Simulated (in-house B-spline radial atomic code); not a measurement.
# Mt¹⁴⁺: excited configurations in jj coupling

Wanted: excitation energies of Mt¹⁴⁺ as differences of total energies (ΔSCF).

Method: Dirac-Hartree-Fock, average of configuration, Fermi nucleus, basis-set limit. Code: in-house B-spline radial atomic code version 1.

## (1) The atom as given

- element: meitnerium (Z = 109)
- charge: +14
- electrons: 95
- configuration: 1s2 2s2 2p6 3s2 3p6 3d10 4s2 4p6 4d10 4f14 5s2 5p6 5d10 5f-6 5f+3 6s2 6p6
- Hamiltonian: Dirac-Coulomb
- nucleus: Fermi, rms radius 6.020 fm

In configurations, a minus sign after the shell means j = l − 1/2 and a plus sign j = l + 1/2; the count of electrons follows.

The run's settings:

```ini
Z = 109
electrons = 95.0
configuration = 1s2 2s2 2p6 3s2 3p6 3d10 4s2 4p6 4d10 4f14 5s2 5p6 5d10 5f-6 5f+3 6s2 6p6
hamiltonian = dirac
method = hf
spin_polarised = False
nucleus = fermi
rms_radius = 6.019619753085271
mass_number = 277
atomic_mass = 277.153525
speed_of_light = 137.035999084
```

The reference is known from an earlier run: -43864.744311 hartree in all. Up to eight levels, counted from the top:

| orbital | occupation | energy (eV) | <r> (bohr) |
| --- | --- | --- | --- |
| 5p3/2 | 4 | -699.73 | 0.5656 |
| 5d3/2 | 4 | -545.23 | 0.5995 |
| 5d5/2 | 6 | -510.05 | 0.6221 |
| 6s1/2 | 2 | -371.86 | 0.9360 |
| 6p1/2 | 2 | -328.14 | 0.9768 |
| 5f5/2 | 6 | -327.18 | 0.7007 |
| 5f7/2 | 3 | -319.18 | 0.7141 |
| 6p3/2 | 4 | -277.41 | 1.125 |

## (2) Run with 1s2 2s2 2p6 3s2 3p6 3d10 4s2 4p6 4d10 4f14 5s2 5p6 5d10 5f-1 5f+8 6s2 6p-2 6p+3 6d+1

The run's settings:

```ini
Z = 109
electrons = 95.0
configuration = 1s2 2s2 2p6 3s2 3p6 3d10 4s2 4p6 4d10 4f14 5s2 5p6 5d10 5f-1 5f+8 6s2 6p-2 6p+3 6d+1
hamiltonian = dirac
method = hf
spin_polarised = False
nucleus = fermi
rms_radius = 6.019619753085271
mass_number = 277
atomic_mass = 277.153525
speed_of_light = 137.035999084
```

From the run's result record (rounded, not every field):

```text
status: converged
iterations: 10
energy [hartree]: {"total": -43861.5512643, "kinetic": 60738.1261627, "nuclear": -118778.925738, "coulomb": 14807.040294, "exact_exchange": -627.791982999}
breit [hartree]: {"gaunt": 79.64837, "retardation": -8.133186, "frequency_dependence": -2.259428}
qed [hartree]: {"self_energy": 74.98022, "uehling": -25.34794, "wichmann_kroll": 1.576062}
recoil [hartree]: 0.04350348
total_with_corrections [hartree]: -43741.0436634
orbitals [hartree, bohr; first row names the columns]:
  - ["name", "occ", "eps", "<r>"]
  - ["1s1/2", 2.0, -6581.4472, 0.010342]
  - ["2s1/2", 2.0, -1336.1203, 0.042441]
  - ["2p1/2", 2.0, -1297.5137, 0.033254]
  - ["2p3/2", 4.0, -955.69192, 0.046072]
  - ["3s1/2", 2.0, -366.68397, 0.11201]
  - ["3p1/2", 2.0, -348.47676, 0.10393]
  - ["3p3/2", 4.0, -265.78213, 0.12669]
  - ["3d3/2", 4.0, -237.84718, 0.10828]
  - ["3d5/2", 6.0, -223.4054, 0.11459]
  - ["4s1/2", 2.0, -112.40519, 0.24053]
  - ["4p1/2", 2.0, -103.63381, 0.23647]
  - ["4p3/2", 4.0, -80.081852, 0.27743]
  - ["4d3/2", 4.0, -66.47693, 0.2693]
  - ["4d5/2", 6.0, -62.569234, 0.28061]
  - ["4f5/2", 6.0, -44.665556, 0.26075]
  - ["4f7/2", 8.0, -43.651441, 0.26545]
  - ["5s1/2", 2.0, -36.481105, 0.47907]
  - ["5p1/2", 2.0, -32.447537, 0.48759]
  - ["5p3/2", 4.0, -25.934657, 0.56628]
  - ["5d3/2", 4.0, -19.752516, 0.59796]
  - ["5d5/2", 6.0, -19.135981, 0.62112]
  - ["5f5/2", 1.0, -12.026753, 0.69937]
  - ["5f7/2", 8.0, -11.915381, 0.71118]
  - ["6s1/2", 2.0, -13.696978, 0.93292]
  - ["6p1/2", 2.0, -12.041551, 0.97728]
  - ["6p3/2", 3.0, -10.306419, 1.1199]
  - ["6d5/2", 1.0, -8.0003291, 1.2975]
sum_r [bohr^k]: {"-1": 1090.387, "1": 36.11164, "2": 24.89936}
energy_minus_base [hartree]: 3.19304702
energy_minus_base_with_corrections [hartree]: 3.16461282
```

Wall time 1.1 s (1 thread, shared host).

energy_minus_base is the energy less that of the reference run.

## (3) Configuration 1s2 2s2 2p6 3s2 3p6 3d10 4s2 4p6 4d10 4f14 5s2 5p6 5d10 5f-5 5f+4 6s2 6p6

The run's settings:

```ini
Z = 109
electrons = 95.0
configuration = 1s2 2s2 2p6 3s2 3p6 3d10 4s2 4p6 4d10 4f14 5s2 5p6 5d10 5f-5 5f+4 6s2 6p6
hamiltonian = dirac
method = hf
spin_polarised = False
nucleus = fermi
rms_radius = 6.019619753085271
mass_number = 277
atomic_mass = 277.153525
speed_of_light = 137.035999084
```

From the record:

```text
status: converged
iterations: 9
energy [hartree]: {"total": -43864.4770121, "kinetic": 60743.0436091, "nuclear": -118799.260534, "coulomb": 14818.9864418, "exact_exchange": -627.246528567}
breit [hartree]: {"gaunt": 79.6757, "retardation": -8.134828, "frequency_dependence": -2.261122}
qed [hartree]: {"self_energy": 74.97942, "uehling": -25.34753, "wichmann_kroll": 1.576043}
recoil [hartree]: 0.04350597
total_with_corrections [hartree]: -43743.9458237
orbitals [hartree, bohr; first row names the columns]:
  - ["name", "occ", "eps", "<r>"]
  - ["1s1/2", 2.0, -6581.2627, 0.010342]
  - ["2s1/2", 2.0, -1335.9519, 0.042441]
  - ["2p1/2", 2.0, -1297.342, 0.033254]
  - ["2p3/2", 4.0, -955.52334, 0.046072]
  - ["3s1/2", 2.0, -366.53017, 0.11201]
  - ["3p1/2", 2.0, -348.35848, 0.10394]
  - ["3p3/2", 4.0, -265.60757, 0.12669]
  - ["3d3/2", 4.0, -237.76989, 0.10831]
  - ["3d5/2", 6.0, -223.19395, 0.11459]
  - ["4s1/2", 2.0, -112.26575, 0.24053]
  - ["4p1/2", 2.0, -103.51052, 0.23646]
  - ["4p3/2", 4.0, -79.939634, 0.2774]
  - ["4d3/2", 4.0, -66.360467, 0.26939]
  - ["4d5/2", 6.0, -62.410374, 0.28057]
  - ["4f5/2", 6.0, -44.618864, 0.2606]
  - ["4f7/2", 8.0, -43.440991, 0.26592]
  - ["5s1/2", 2.0, -36.362317, 0.47914]
  - ["5p1/2", 2.0, -32.462952, 0.48857]
  - ["5p3/2", 4.0, -25.744521, 0.5656]
  - ["5d3/2", 4.0, -19.964844, 0.59925]
  - ["5d5/2", 6.0, -18.806222, 0.62202]
  - ["5f5/2", 5.0, -12.009903, 0.70036]
  - ["5f7/2", 4.0, -11.752037, 0.71361]
  - ["6s1/2", 2.0, -13.669681, 0.93579]
  - ["6p1/2", 2.0, -12.047514, 0.97729]
  - ["6p3/2", 4.0, -10.201503, 1.1243]
sum_r [bohr^k]: {"-1": 1090.573, "1": 35.93759, "2": 24.44131}
energy_minus_base [hartree]: 0.267299215
energy_minus_base_with_corrections [hartree]: 0.262452528
```

It took 0.9 s on 1 thread, shared host.

## (4) Configuration 1s2 2s2 2p6 3s2 3p6 3d10 4s2 4p6 4d10 4f14 5s2 5p6 5d10 5f-3 5f+6 6s2 6p6

The run's settings:

```ini
Z = 109
electrons = 95.0
configuration = 1s2 2s2 2p6 3s2 3p6 3d10 4s2 4p6 4d10 4f14 5s2 5p6 5d10 5f-3 5f+6 6s2 6p6
hamiltonian = dirac
method = hf
spin_polarised = False
nucleus = fermi
rms_radius = 6.019619753085271
mass_number = 277
atomic_mass = 277.153525
speed_of_light = 137.035999084
```

From the record:

```text
status: converged
iterations: 10
energy [hartree]: {"total": -43864.0507482, "kinetic": 60741.9207401, "nuclear": -118795.321118, "coulomb": 14816.3999973, "exact_exchange": -627.050367534}
breit [hartree]: {"gaunt": 79.66607, "retardation": -8.134903, "frequency_dependence": -2.261402}
qed [hartree]: {"self_energy": 74.98115, "uehling": -25.34762, "wichmann_kroll": 1.576049}
recoil [hartree]: 0.04350719
total_with_corrections [hartree]: -43743.5278933
orbitals [hartree, bohr; first row names the columns]:
  - ["name", "occ", "eps", "<r>"]
  - ["1s1/2", 2.0, -6581.2999, 0.010342]
  - ["2s1/2", 2.0, -1335.991, 0.042441]
  - ["2p1/2", 2.0, -1297.3802, 0.033254]
  - ["2p3/2", 4.0, -955.56342, 0.046072]
  - ["3s1/2", 2.0, -366.56611, 0.11201]
  - ["3p1/2", 2.0, -348.37571, 0.10393]
  - ["3p3/2", 4.0, -265.65443, 0.12669]
  - ["3d3/2", 4.0, -237.76733, 0.1083]
  - ["3d5/2", 6.0, -223.25725, 0.11459]
  - ["4s1/2", 2.0, -112.29507, 0.24052]
  - ["4p1/2", 2.0, -103.53053, 0.23646]
  - ["4p3/2", 4.0, -79.971112, 0.2774]
  - ["4d3/2", 4.0, -66.377006, 0.26935]
  - ["4d5/2", 6.0, -62.446721, 0.2806]
  - ["4f5/2", 6.0, -44.600387, 0.26067]
  - ["4f7/2", 8.0, -43.503709, 0.26583]
  - ["5s1/2", 2.0, -36.383765, 0.47907]
  - ["5p1/2", 2.0, -32.414993, 0.48808]
  - ["5p3/2", 4.0, -25.802556, 0.5656]
  - ["5d3/2", 4.0, -19.819045, 0.59874]
  - ["5d5/2", 6.0, -18.929315, 0.62189]
  - ["5f5/2", 3.0, -11.980486, 0.70035]
  - ["5f7/2", 6.0, -11.795637, 0.71269]
  - ["6s1/2", 2.0, -13.677132, 0.93545]
  - ["6p1/2", 2.0, -12.023924, 0.97826]
  - ["6p3/2", 4.0, -10.214479, 1.1232]
sum_r [bohr^k]: {"-1": 1090.537, "1": 35.95133, "2": 24.46131}
energy_minus_base [hartree]: 0.693563186
energy_minus_base_with_corrections [hartree]: 0.680382894
```

Wall time 0.99 s (1 thread, shared host).

## (5) 1s2 2s2 2p6 3s2 3p6 3d10 4s2 4p6 4d10 4f14 5s2 5p6 5d10 5f-1 5f+8 6s2 6p6

The run's settings:

```ini
Z = 109
electrons = 95.0
configuration = 1s2 2s2 2p6 3s2 3p6 3d10 4s2 4p6 4d10 4f14 5s2 5p6 5d10 5f-1 5f+8 6s2 6p6
hamiltonian = dirac
method = hf
spin_polarised = False
nucleus = fermi
rms_radius = 6.019619753085271
mass_number = 277
atomic_mass = 277.153525
speed_of_light = 137.035999084
```

From the record:

```text
status: converged
iterations: 10
energy [hartree]: {"total": -43863.7691338, "kinetic": 60740.926213, "nuclear": -118791.814146, "coulomb": 14815.8766271, "exact_exchange": -628.757827833}
breit [hartree]: {"gaunt": 79.65829, "retardation": -8.134974, "frequency_dependence": -2.261677}
qed [hartree]: {"self_energy": 74.98286, "uehling": -25.34771, "wichmann_kroll": 1.576054}
recoil [hartree]: 0.04350861
total_with_corrections [hartree]: -43743.2527834
orbitals [hartree, bohr; first row names the columns]:
  - ["name", "occ", "eps", "<r>"]
  - ["1s1/2", 2.0, -6581.333, 0.010342]
  - ["2s1/2", 2.0, -1336.0259, 0.042441]
  - ["2p1/2", 2.0, -1297.4142, 0.033254]
  - ["2p3/2", 4.0, -955.5992, 0.046072]
  - ["3s1/2", 2.0, -366.59764, 0.112]
  - ["3p1/2", 2.0, -348.38849, 0.10393]
  - ["3p3/2", 4.0, -265.69697, 0.12669]
  - ["3d3/2", 4.0, -237.76031, 0.10828]
  - ["3d5/2", 6.0, -223.31627, 0.1146]
  - ["4s1/2", 2.0, -112.32052, 0.24052]
  - ["4p1/2", 2.0, -103.54664, 0.23647]
  - ["4p3/2", 4.0, -79.998899, 0.27741]
  - ["4d3/2", 4.0, -66.38981, 0.2693]
  - ["4d5/2", 6.0, -62.479419, 0.28063]
  - ["4f5/2", 6.0, -44.578147, 0.26075]
  - ["4f7/2", 8.0, -43.562955, 0.26545]
  - ["5s1/2", 2.0, -36.402368, 0.47901]
  - ["5p1/2", 2.0, -32.364231, 0.48761]
  - ["5p3/2", 4.0, -25.858224, 0.56562]
  - ["5d3/2", 4.0, -19.670904, 0.59824]
  - ["5d5/2", 6.0, -19.050355, 0.62179]
  - ["5f5/2", 1.0, -11.949061, 0.70041]
  - ["5f7/2", 8.0, -11.837208, 0.71214]
  - ["6s1/2", 2.0, -13.683374, 0.93516]
  - ["6p1/2", 2.0, -11.999237, 0.97929]
  - ["6p3/2", 4.0, -10.226647, 1.1222]
sum_r [bohr^k]: {"-1": 1090.505, "1": 35.96284, "2": 24.47736}
energy_minus_base [hartree]: 0.975177503
energy_minus_base_with_corrections [hartree]: 0.95549282
```

It took 1.1 s on 1 thread, shared host.

## (6) The excitation energies

| net move | configuration | energy above the reference (eV) | with Breit, QED, recoil (eV) | largest <r> (bohr) |
| --- | --- | --- | --- | --- |
| 5f5/2 → 5f7/2 | 1s2 2s2 2p6 3s2 3p6 3d10 4s2 4p6 4d10 4f14 5s2 5p6 5d10 5f-5 5f+4 6s2 6p6 | 7.274 | 7.142 | 1.12 |
| 3×5f5/2 → 3×5f7/2 | 1s2 2s2 2p6 3s2 3p6 3d10 4s2 4p6 4d10 4f14 5s2 5p6 5d10 5f-3 5f+6 6s2 6p6 | 18.873 | 18.514 | 1.12 |
| 5×5f5/2 → 5×5f7/2 | 1s2 2s2 2p6 3s2 3p6 3d10 4s2 4p6 4d10 4f14 5s2 5p6 5d10 5f-1 5f+8 6s2 6p6 | 26.536 | 26.000 | 1.12 |
| 5×5f5/2, 6p3/2 → 5×5f7/2, 6d5/2 | 1s2 2s2 2p6 3s2 3p6 3d10 4s2 4p6 4d10 4f14 5s2 5p6 5d10 5f-1 5f+8 6s2 6p-2 6p+3 6d+1 | 86.887 | 86.114 | 1.30 |

At the bottom stands 5f5/2 → 5f7/2 (7.274 eV), at the top 5×5f5/2, 6p3/2 → 5×5f7/2, 6d5/2 (86.887 eV). These are averages over configurations, without correlation, not spectroscopic levels.
